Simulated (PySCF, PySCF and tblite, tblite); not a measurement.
# C4H9Br: conformers and averaged spectra

Which conformers does C4H9Br (`CCCCBr`) populate, and what do their averaged NMR parameters look like?

Computed with tblite 0.8.0 (tight binding) and PySCF 2.14.0 (DFT, with response routines of our own); each step states its level. Atoms count from 0 throughout.

## Step 1: The molecule as given

14 atoms, charge 0, multiplicity 1; geometry from: MMFF94s geometry.

Bonds of the start (Å): C0–C1 1.51, C0–H5 1.10, C0–H6 1.10, C0–H7 1.10, C1–C2 1.54, C1–H8 1.11, C1–H9 1.08, C2–C3 1.51, C2–H10 1.10, C2–H11 1.10, C3–Br4 1.93, C3–H12 1.09, C3–H13 1.10.

## Step 2: GFN2-xTB relaxation, conformer 1

The job: settings as JSON, then the geometry in Å.

```
{"job": {"xc": "GFN2-xTB", "basis": "xTB", "kind": "relax"}, "charge": 0, "multiplicity": 1}
C     -1.941900    -0.163900     0.016900
C     -0.506100    -0.572500    -0.193300
C      0.467800     0.567800     0.143400
C      1.921400     0.183900     0.010300
Br     2.456900     0.010100    -1.837700
H     -2.625000    -0.995300    -0.219100
H     -2.131800     0.142400     1.050900
H     -2.205500     0.683000    -0.630300
H     -0.277800    -1.439700     0.462100
H     -0.375400    -0.908700    -1.215200
H      0.235100     1.431500    -0.503300
H      0.274300     0.889500     1.175200
H      2.563800     0.951000     0.453200
H      2.143600    -0.779400     0.501900
```

On the command line:

```sh
OMP_NUM_THREADS=1 python ens_run.py task.json out
```

The driver reads the study from task.json and runs its stages one after another.

The log of the run:

```text
step      E/eV     max force
  0    -469.11977    0.892
  1    -469.14561    0.266
  2    -469.14852    0.162
  3    -469.15086    0.094
  4    -469.15140    0.080
  5    -469.15238    0.068
  6    -469.15289    0.056
  7    -469.15327    0.062
  8    -469.15354    0.057
  9    -469.15388    0.049
 10    -469.15425    0.045
 11    -469.15463    0.040
 12    -469.15502    0.058
 13    -469.15547    0.063
 14    -469.15596    0.054
 15    -469.15639    0.055
 16    -469.15677    0.058
 17    -469.15717    0.062
 18    -469.15763    0.057
 19    -469.15805    0.055
 20    -469.15832    0.043
 21    -469.15849    0.033
 22    -469.15849    0.033
 23    -469.15857    0.033
 24    -469.15880    0.024
 25    -469.15885    0.022
 26    -469.15901    0.024
 27    -469.15908    0.021
 28    -469.15915    0.020
 29    -469.15921    0.019
 30    -469.15928    0.020
 31    -469.15934    0.016
 32    -469.15938    0.015
 33    -469.15942    0.015
 34    -469.15945    0.015
 35    -469.15947    0.013
 36    -469.15950    0.014
 37    -469.15954    0.019
 38    -469.15958    0.019
 39    -469.15962    0.017
 40    -469.15966    0.014
 41    -469.15970    0.018
 42    -469.15975    0.021
 43    -469.15980    0.018
 44    -469.15984    0.016
 45    -469.15986    0.013
 46    -469.15988    0.009
 47    -469.15988    0.007
 48    -469.15989    0.007
 49    -469.15990    0.007
 50    -469.15990    0.006
 51    -469.15990    0.007
 52    -469.15991    0.006
 53    -469.15991    0.005
 54    -469.15992    0.006
 55    -469.15992    0.005
 56    -469.15993    0.005
 57    -469.15993    0.005
 58    -469.15993    0.007
 59    -469.15994    0.007
 60    -469.15994    0.006
 61    -469.15994    0.004
 62    -469.15994    0.004
 63    -469.15995    0.006
 64    -469.15995    0.005
 65    -469.15995    0.004
```

The energy fell by 0.040 eV, and the atoms moved 0.07 Å (root mean square).

GFN2-xTB relaxation, conformer 2:

The job: settings as JSON, then the geometry in Å.

```
{"job": {"xc": "GFN2-xTB", "basis": "xTB", "kind": "relax"}, "charge": 0, "multiplicity": 1}
C     -1.947100     0.240200    -0.164000
C     -0.652300    -0.506700     0.003500
C      0.562100     0.430700    -0.011000
C      1.852900    -0.322900     0.154200
Br     3.355200     0.905000     0.129400
H     -1.982300     0.771600    -1.123700
H     -2.799600    -0.449500    -0.143900
H     -2.090900     0.980400     0.642100
H     -0.666300    -1.058100     0.966100
H     -0.556400    -1.258400    -0.780000
H      0.563400     0.980400    -0.966600
H      0.443700     1.180900     0.781700
H      1.893500    -0.843500     1.136600
H      2.023400    -1.050400    -0.646700
```

The log of the run:

```text
step      E/eV     max force
  0    -469.11769    0.925
  1    -469.14745    0.152
  2    -469.14950    0.117
  3    -469.15150    0.075
  4    -469.15186    0.063
  5    -469.15227    0.037
  6    -469.15227    0.037
  7    -469.15237    0.028
  8    -469.15253    0.030
  9    -469.15258    0.030
 10    -469.15269    0.022
 11    -469.15275    0.017
 12    -469.15279    0.013
 13    -469.15281    0.011
 14    -469.15283    0.010
 15    -469.15284    0.009
 16    -469.15285    0.009
 17    -469.15287    0.008
 18    -469.15288    0.008
 19    -469.15288    0.006
 20    -469.15289    0.006
 21    -469.15290    0.007
 22    -469.15290    0.007
 23    -469.15291    0.008
 24    -469.15292    0.005
 25    -469.15292    0.004
 26    -469.15292    0.005
 27    -469.15293    0.005
 28    -469.15293    0.005
 29    -469.15293    0.004
```

Gain 0.035 eV; displacement 0.01 Å root mean square.

**GFN2-xTB relaxation, conformer 3**

The job: settings as JSON, then the geometry in Å.

```
{"job": {"xc": "GFN2-xTB", "basis": "xTB", "kind": "relax"}, "charge": 0, "multiplicity": 1}
C     -1.519200     0.670000     0.301000
C     -0.858500    -0.574200    -0.248300
C      0.602200    -0.352000    -0.676900
C      1.512900     0.025500     0.463700
Br     3.345100     0.165300    -0.166600
H     -1.065800     1.009700     1.229100
H     -1.480900     1.492500    -0.429300
H     -2.575700     0.473600     0.520000
H     -0.885600    -1.372700     0.521000
H     -1.431600    -0.940500    -1.096200
H      0.950700    -1.268500    -1.162700
H      0.617700     0.430600    -1.447600
H      1.263600     0.989400     0.921500
H      1.524500    -0.749200     1.249100
```

The log of the run:

```text
step      E/eV     max force
  0    -469.10568    0.827
  1    -469.12719    0.172
  2    -469.12943    0.144
  3    -469.13218    0.070
  4    -469.13266    0.061
  5    -469.13332    0.051
  6    -469.13351    0.032
  7    -469.13351    0.032
  8    -469.13358    0.027
  9    -469.13374    0.031
 10    -469.13380    0.032
 11    -469.13389    0.023
 12    -469.13398    0.027
 13    -469.13411    0.030
 14    -469.13423    0.030
 15    -469.13434    0.023
 16    -469.13440    0.024
 17    -469.13446    0.020
 18    -469.13450    0.017
 19    -469.13454    0.018
 20    -469.13457    0.013
 21    -469.13459    0.011
 22    -469.13461    0.009
 23    -469.13462    0.008
 24    -469.13463    0.006
 25    -469.13463    0.005
 26    -469.13464    0.007
 27    -469.13464    0.007
 28    -469.13465    0.007
 29    -469.13465    0.004
 30    -469.13466    0.004
```

Gain 0.029 eV; displacement 0.02 Å root mean square.

## Step 3: GFN2-xTB relaxation, conformer 4

The job: settings as JSON, then the geometry in Å.

```
{"job": {"xc": "GFN2-xTB", "basis": "xTB", "kind": "relax"}, "charge": 0, "multiplicity": 1}
C     -1.482200     0.359000     0.656400
C     -0.823200    -0.305400    -0.539700
C      0.627600    -0.767300    -0.244200
C      1.596700     0.349700     0.108000
Br     1.965200     1.492800    -1.399800
H     -1.452000    -0.275200     1.544100
H     -1.022400     1.325100     0.889700
H     -2.538200     0.560000     0.435500
H     -1.402000    -1.196800    -0.804500
H     -0.853500     0.361100    -1.389700
H      0.591900    -1.487300     0.576900
H      0.984200    -1.314400    -1.122000
H      1.238700     0.981500     0.939400
H      2.568500    -0.083200     0.399900
```

The log of the run:

```text
step      E/eV     max force
  0    -469.09316    0.786
  1    -469.11653    0.346
  2    -469.12145    0.215
  3    -469.12478    0.147
  4    -469.12625    0.144
  5    -469.12775    0.122
  6    -469.12879    0.078
  7    -469.12951    0.084
  8    -469.13012    0.080
  9    -469.13088    0.100
 10    -469.13173    0.095
 11    -469.13251    0.082
 12    -469.13313    0.071
 13    -469.13368    0.058
 14    -469.13428    0.068
 15    -469.13480    0.061
 16    -469.13514    0.049
 17    -469.13536    0.044
 18    -469.13556    0.044
 19    -469.13573    0.032
 20    -469.13573    0.032
 21    -469.13580    0.023
 22    -469.13590    0.022
 23    -469.13596    0.023
 24    -469.13606    0.028
 25    -469.13615    0.026
 26    -469.13625    0.023
 27    -469.13633    0.020
 28    -469.13640    0.023
 29    -469.13647    0.021
 30    -469.13654    0.022
 31    -469.13661    0.022
 32    -469.13666    0.022
 33    -469.13671    0.020
 34    -469.13677    0.025
 35    -469.13683    0.022
 36    -469.13688    0.022
 37    -469.13694    0.024
 38    -469.13699    0.024
 39    -469.13705    0.018
 40    -469.13710    0.019
 41    -469.13714    0.016
 42    -469.13716    0.017
 43    -469.13718    0.014
 44    -469.13719    0.010
 45    -469.13721    0.010
 46    -469.13722    0.014
 47    -469.13724    0.014
 48    -469.13725    0.009
 49    -469.13726    0.010
 50    -469.13727    0.010
 51    -469.13728    0.010
 52    -469.13729    0.007
 53    -469.13729    0.007
 54    -469.13730    0.006
 55    -469.13730    0.006
 56    -469.13731    0.005
 57    -469.13731    0.005
 58    -469.13732    0.008
 59    -469.13733    0.014
 60    -469.13734    0.016
 61    -469.13735    0.012
 62    -469.13736    0.007
 63    -469.13737    0.005
 64    -469.13737    0.007
 65    -469.13738    0.005
 66    -469.13738    0.004
```

Gain 0.044 eV; displacement 0.06 Å root mean square.

GFN2-xTB relaxation, conformer 5:

The job: settings as JSON, then the geometry in Å.

```
{"job": {"xc": "GFN2-xTB", "basis": "xTB", "kind": "relax"}, "charge": 0, "multiplicity": 1}
C      1.557900     0.549800     0.161400
C      0.724100    -0.500200    -0.566000
C     -0.620800    -0.809500     0.089200
C     -1.630000     0.347700     0.014500
Br    -1.550800     1.448200     1.628800
H      1.091500     1.542600     0.063300
H      1.659500     0.317800     1.221000
H      2.557700     0.613800    -0.270900
H      0.591600    -0.207600    -1.600000
H      1.305300    -1.436500    -0.571900
H     -1.061900    -1.647800    -0.477500
H     -0.492000    -1.167700     1.114000
H     -1.484000     0.994600    -0.830400
H     -2.648900    -0.045700     0.002300
```

The log of the run:

```text
step      E/eV     max force
  0    -469.04117    1.024
  1    -469.06643    0.316
  2    -469.07008    0.218
  3    -469.07523    0.103
  4    -469.07627    0.080
  5    -469.07718    0.059
  6    -469.07767    0.057
  7    -469.07832    0.068
  8    -469.07891    0.062
  9    -469.07966    0.071
 10    -469.08051    0.080
 11    -469.08147    0.082
 12    -469.08240    0.082
 13    -469.08315    0.070
 14    -469.08367    0.052
 15    -469.08403    0.046
 16    -469.08430    0.048
 17    -469.08451    0.033
 18    -469.08451    0.033
 19    -469.08459    0.024
 20    -469.08472    0.017
 21    -469.08476    0.016
 22    -469.08487    0.020
 23    -469.08491    0.022
 24    -469.08496    0.022
 25    -469.08500    0.019
 26    -469.08506    0.016
 27    -469.08512    0.018
 28    -469.08516    0.020
 29    -469.08522    0.024
 30    -469.08529    0.024
 31    -469.08538    0.024
 32    -469.08548    0.019
 33    -469.08555    0.017
 34    -469.08560    0.020
 35    -469.08565    0.017
 36    -469.08568    0.012
 37    -469.08570    0.010
 38    -469.08571    0.008
 39    -469.08572    0.009
 40    -469.08573    0.009
 41    -469.08574    0.008
 42    -469.08575    0.008
 43    -469.08576    0.011
 44    -469.08578    0.009
 45    -469.08579    0.010
 46    -469.08580    0.010
 47    -469.08581    0.012
 48    -469.08583    0.014
 49    -469.08585    0.015
 50    -469.08588    0.014
 51    -469.08590    0.013
 52    -469.08592    0.015
 53    -469.08593    0.012
 54    -469.08595    0.011
 55    -469.08596    0.009
 56    -469.08597    0.012
 57    -469.08598    0.012
 58    -469.08599    0.006
 59    -469.08599    0.005
 60    -469.08600    0.006
 61    -469.08600    0.007
 62    -469.08600    0.005
 63    -469.08600    0.003
```

Relaxing gained 0.045 eV and moved the atoms by 0.06 Å on average (rms).

## Step 4: Shieldings, conformer 1: KT3/pcSseg-1 in chloroform

The job: settings as JSON, then the geometry in Å.

```
{"job": {"xc": "KT3", "basis": "pcSseg-1", "solvent": "chloroform", "kind": "nmr", "pop": true}, "charge": 0, "multiplicity": 1}
C     -1.951933    -0.164920    -0.000136
C     -0.494711    -0.566701    -0.185967
C      0.453442     0.572116     0.181864
C      1.914093     0.195865     0.022344
Br     2.381107    -0.119411    -1.852023
H     -2.608884    -0.989576    -0.264464
H     -2.145666     0.111209     1.034404
H     -2.197146     0.684683    -0.633478
H     -0.273879    -1.437058     0.437510
H     -0.330556    -0.851721    -1.227419
H      0.230565     1.446387    -0.434710
H      0.296619     0.853034     1.227722
H      2.574754     0.993383     0.360136
H      2.151517    -0.727764     0.549219
```

The log of the run:

```text
coarse grid: 50304 points
cycle   1  E = -2743.3829802418  dE = -1.022e+00  |g| = 6.323e-01  |ddm| = 3.199e+00
cycle   2  E = -2743.3204382676  dE =  6.254e-02  |g| = 6.667e-01  |ddm| = 1.127e+00
cycle   3  E = -2743.4388272666  dE = -1.184e-01  |g| = 1.649e-01  |ddm| = 8.087e-01
cycle   4  E = -2743.4456303006  dE = -6.803e-03  |g| = 5.146e-02  |ddm| = 1.973e-01
cycle   5  E = -2743.4462724713  dE = -6.422e-04  |g| = 1.129e-02  |ddm| = 5.908e-02
cycle   6  E = -2743.4462988084  dE = -2.634e-05  |g| = 3.622e-03  |ddm| = 1.151e-02
cycle   7  E = -2743.4463016642  dE = -2.856e-06  |g| = 6.585e-04  |ddm| = 3.212e-03
final grid: 106256 points
cycle   8  E = -2743.4463000884  dE =  8.847e-08  |g| = 9.922e-04  |ddm| = 2.265e-03
cycle   9  E = -2743.4462995736  dE =  5.148e-07  |g| = 1.703e-03  |ddm| = 2.336e-03
cycle  10  E = -2743.4463003529  dE = -7.793e-07  |g| = 1.602e-04  |ddm| = 1.507e-03
cycle  11  E = -2743.4463003578  dE = -4.903e-09  |g| = 2.601e-05  |ddm| = 1.313e-04
cycle  12  E = -2743.4463003580  dE = -1.983e-10  |g| = 2.182e-06  |ddm| = 2.625e-05
converged SCF energy = -2743.4463003580

GIAO shielding tensors (ppm)
atom      isotropic    diamagn.    paramagn.     s11        s22        s33       span
  0 C      167.943     245.980     -78.038    156.921    160.711    186.195     29.274
  1 C      156.916     248.121     -91.205    142.064    161.410    167.274     25.210
  2 C      143.550     248.264    -104.714    131.610    138.883    160.157     28.547
  3 C      134.757     245.642    -110.885     99.338    142.551    162.383     63.044
  4 Br    2331.462    3127.163    -795.701   1827.356   2148.087   3018.945   1191.589
  5 H       30.432      28.422       2.009     25.940     27.885     37.470     11.530
  6 H       30.784      29.909       0.874     26.737     28.819     36.795     10.058
  7 H       30.859      29.866       0.994     26.718     29.316     36.543      9.824
  8 H       30.553      31.885      -1.332     25.662     30.600     35.397      9.735
  9 H       29.602      31.253      -1.651     23.398     30.871     34.538     11.140
 10 H       30.146      31.581      -1.435     25.879     30.648     33.909      8.031
 11 H       29.810      31.635      -1.825     24.969     29.020     35.440     10.471
 12 H       27.625      28.095      -0.470     20.284     27.314     35.277     14.992
 13 H       28.077      29.188      -1.111     21.825     27.164     35.241     13.416
```

Run time: 15 s. Hardware: 1 thread of Arm Neoverse V1, shared host; peak memory 0.95 GiB.

This run: HOMO -6.60 eV, LUMO -0.81 eV; dipole 2.43 D.

## Step 5: Single-point energy, conformer 1: B3LYP/def2-SVP in chloroform

Changed since step 4:

```diff
@@ -1,2 +1,2 @@
-{"job": {"xc": "KT3", "basis": "pcSseg-1", "solvent": "chloroform", "kind": "nmr", "pop": true}, "charge": 0, "multiplicity": 1}
+{"job": {"xc": "B3LYP", "basis": "def2-SVP", "solvent": "chloroform", "kind": "sp"}, "charge": 0, "multiplicity": 1}
 C     -1.951933    -0.164920    -0.000136
```

The log of the run:

```text
coarse grid: 50304 points
cycle   1  E = -2731.5773241789  dE = -8.566e-01  |g| = 3.526e-01  |ddm| = 3.591e+00
cycle   2  E = -2731.5706930577  dE =  6.631e-03  |g| = 3.908e-01  |ddm| = 8.340e-01
cycle   3  E = -2731.6120895584  dE = -4.140e-02  |g| = 3.229e-02  |ddm| = 4.297e-01
cycle   4  E = -2731.6123297186  dE = -2.402e-04  |g| = 8.802e-03  |ddm| = 4.916e-02
cycle   5  E = -2731.6123466231  dE = -1.690e-05  |g| = 4.004e-03  |ddm| = 1.339e-02
cycle   6  E = -2731.6123497105  dE = -3.087e-06  |g| = 6.103e-04  |ddm| = 3.293e-03
final grid: 106256 points
cycle   7  E = -2731.6123359237  dE = -2.067e-08  |g| = 7.038e-04  |ddm| = 2.300e-03
cycle   8  E = -2731.6123358484  dE =  7.524e-08  |g| = 9.023e-04  |ddm| = 1.586e-03
cycle   9  E = -2731.6123360358  dE = -1.873e-07  |g| = 8.231e-05  |ddm| = 8.839e-04
cycle  10  E = -2731.6123360374  dE = -1.653e-09  |g| = 1.255e-05  |ddm| = 8.392e-05
cycle  11  E = -2731.6123360375  dE = -5.912e-11  |g| = 2.232e-06  |ddm| = 1.584e-05
converged SCF energy = -2731.6123360375
```

Wall time 6.7 s (1 thread of Arm Neoverse V1, shared host); peak memory 0.7 GiB.

In short: HOMO -7.40 eV, LUMO 0.27 eV; dipole 2.34 D.

## Step 6: Shieldings, conformer 2: KT3/pcSseg-1 in chloroform

The job: settings as JSON, then the geometry in Å.

```
{"job": {"xc": "KT3", "basis": "pcSseg-1", "solvent": "chloroform", "kind": "nmr", "pop": false}, "charge": 0, "multiplicity": 1}
C     -1.960686     0.240416    -0.163418
C     -0.648405    -0.513429     0.012621
C      0.546911     0.438367    -0.015716
C      1.847080    -0.321395     0.162451
Br     3.381622     0.890610     0.130509
H     -1.973504     0.767023    -1.114987
H     -2.801653    -0.448139    -0.140243
H     -2.091281     0.969752     0.632818
H     -0.661665    -1.051318     0.963712
H     -0.542691    -1.252669    -0.785027
H      0.564227     0.974993    -0.967591
H      0.443289     1.177905     0.782160
H      1.886211    -0.834775     1.122772
H      2.009867    -1.037814    -0.642229
```

The log of the run:

```text
coarse grid: 50304 points
cycle   1  E = -2743.3839230425  dE = -1.027e+00  |g| = 6.308e-01  |ddm| = 3.211e+00
cycle   2  E = -2743.3176477932  dE =  6.628e-02  |g| = 6.741e-01  |ddm| = 1.136e+00
cycle   3  E = -2743.4386998357  dE = -1.211e-01  |g| = 1.700e-01  |ddm| = 8.328e-01
cycle   4  E = -2743.4459973594  dE = -7.298e-03  |g| = 5.586e-02  |ddm| = 2.202e-01
cycle   5  E = -2743.4467172987  dE = -7.199e-04  |g| = 1.069e-02  |ddm| = 6.381e-02
cycle   6  E = -2743.4467394119  dE = -2.211e-05  |g| = 4.423e-03  |ddm| = 1.204e-02
cycle   7  E = -2743.4467437193  dE = -4.307e-06  |g| = 6.634e-04  |ddm| = 3.803e-03
final grid: 106256 points
cycle   8  E = -2743.4466100648  dE =  1.105e-07  |g| = 1.057e-03  |ddm| = 2.499e-03
cycle   9  E = -2743.4466094344  dE =  6.304e-07  |g| = 1.880e-03  |ddm| = 2.740e-03
cycle  10  E = -2743.4466103708  dE = -9.364e-07  |g| = 1.438e-04  |ddm| = 1.715e-03
cycle  11  E = -2743.4466103754  dE = -4.508e-09  |g| = 3.111e-05  |ddm| = 1.277e-04
cycle  12  E = -2743.4466103756  dE = -2.560e-10  |g| = 2.776e-06  |ddm| = 3.378e-05
converged SCF energy = -2743.4466103756

GIAO shielding tensors (ppm)
atom      isotropic    diamagn.    paramagn.     s11        s22        s33       span
  0 C      167.309     246.114     -78.805    155.795    160.065    186.067     30.272
  1 C      156.024     248.065     -92.041    143.767    154.687    169.617     25.850
  2 C      140.712     248.784    -108.071    113.103    135.463    173.571     60.468
  3 C      138.178     245.270    -107.092    104.297    140.143    170.094     65.798
  4 Br    2287.312    3125.876    -838.564   1783.568   2037.764   3040.604   1257.035
  5 H       30.742      29.956       0.785     26.790     29.182     36.253      9.463
  6 H       30.434      28.352       2.082     26.009     27.734     37.560     11.551
  7 H       30.743      29.964       0.780     26.791     29.191     36.249      9.458
  8 H       30.381      31.915      -1.535     25.613     30.581     34.948      9.335
  9 H       30.380      31.910      -1.530     25.616     30.573     34.952      9.335
 10 H       29.940      31.863      -1.923     25.255     31.903     32.663      7.408
 11 H       29.945      31.871      -1.926     25.250     31.913     32.673      7.423
 12 H       28.125      28.990      -0.865     21.230     28.601     34.545     13.315
 13 H       28.123      28.984      -0.860     21.229     28.598     34.543     13.313
```

Wall time 13 s (1 thread of Arm Neoverse V1, shared host); peak memory 0.88 GiB.

In short: HOMO -6.63 eV, LUMO -0.82 eV; dipole 2.67 D.

## Step 7: Single-point energy, conformer 2: B3LYP/def2-SVP in chloroform

Changed since step 6:

```diff
@@ -1,2 +1,2 @@
-{"job": {"xc": "KT3", "basis": "pcSseg-1", "solvent": "chloroform", "kind": "nmr", "pop": false}, "charge": 0, "multiplicity": 1}
+{"job": {"xc": "B3LYP", "basis": "def2-SVP", "solvent": "chloroform", "kind": "sp"}, "charge": 0, "multiplicity": 1}
 C     -1.960686     0.240416    -0.163418
```

The log of the run:

```text
coarse grid: 50304 points
cycle   1  E = -2731.5786960660  dE = -8.621e-01  |g| = 3.487e-01  |ddm| = 3.596e+00
cycle   2  E = -2731.5716613258  dE =  7.035e-03  |g| = 3.889e-01  |ddm| = 8.167e-01
cycle   3  E = -2731.6126113779  dE = -4.095e-02  |g| = 3.277e-02  |ddm| = 4.224e-01
cycle   4  E = -2731.6128682930  dE = -2.569e-04  |g| = 1.051e-02  |ddm| = 5.898e-02
cycle   5  E = -2731.6128921780  dE = -2.389e-05  |g| = 4.081e-03  |ddm| = 1.574e-02
cycle   6  E = -2731.6128949878  dE = -2.810e-06  |g| = 6.151e-04  |ddm| = 3.329e-03
final grid: 106256 points
cycle   7  E = -2731.6127844321  dE = -3.570e-08  |g| = 6.540e-04  |ddm| = 1.839e-03
cycle   8  E = -2731.6127844039  dE =  2.818e-08  |g| = 7.340e-04  |ddm| = 1.263e-03
cycle   9  E = -2731.6127845267  dE = -1.228e-07  |g| = 5.443e-05  |ddm| = 6.532e-04
cycle  10  E = -2731.6127845273  dE = -6.216e-10  |g| = 8.943e-06  |ddm| = 7.145e-05
converged SCF energy = -2731.6127845273
```

It took 6 s on 1 thread of Arm Neoverse V1, shared host; peak memory 0.7 GiB.

In short: HOMO -7.43 eV, LUMO 0.24 eV; dipole 2.56 D.

(Part 1 of 4 ends here.)
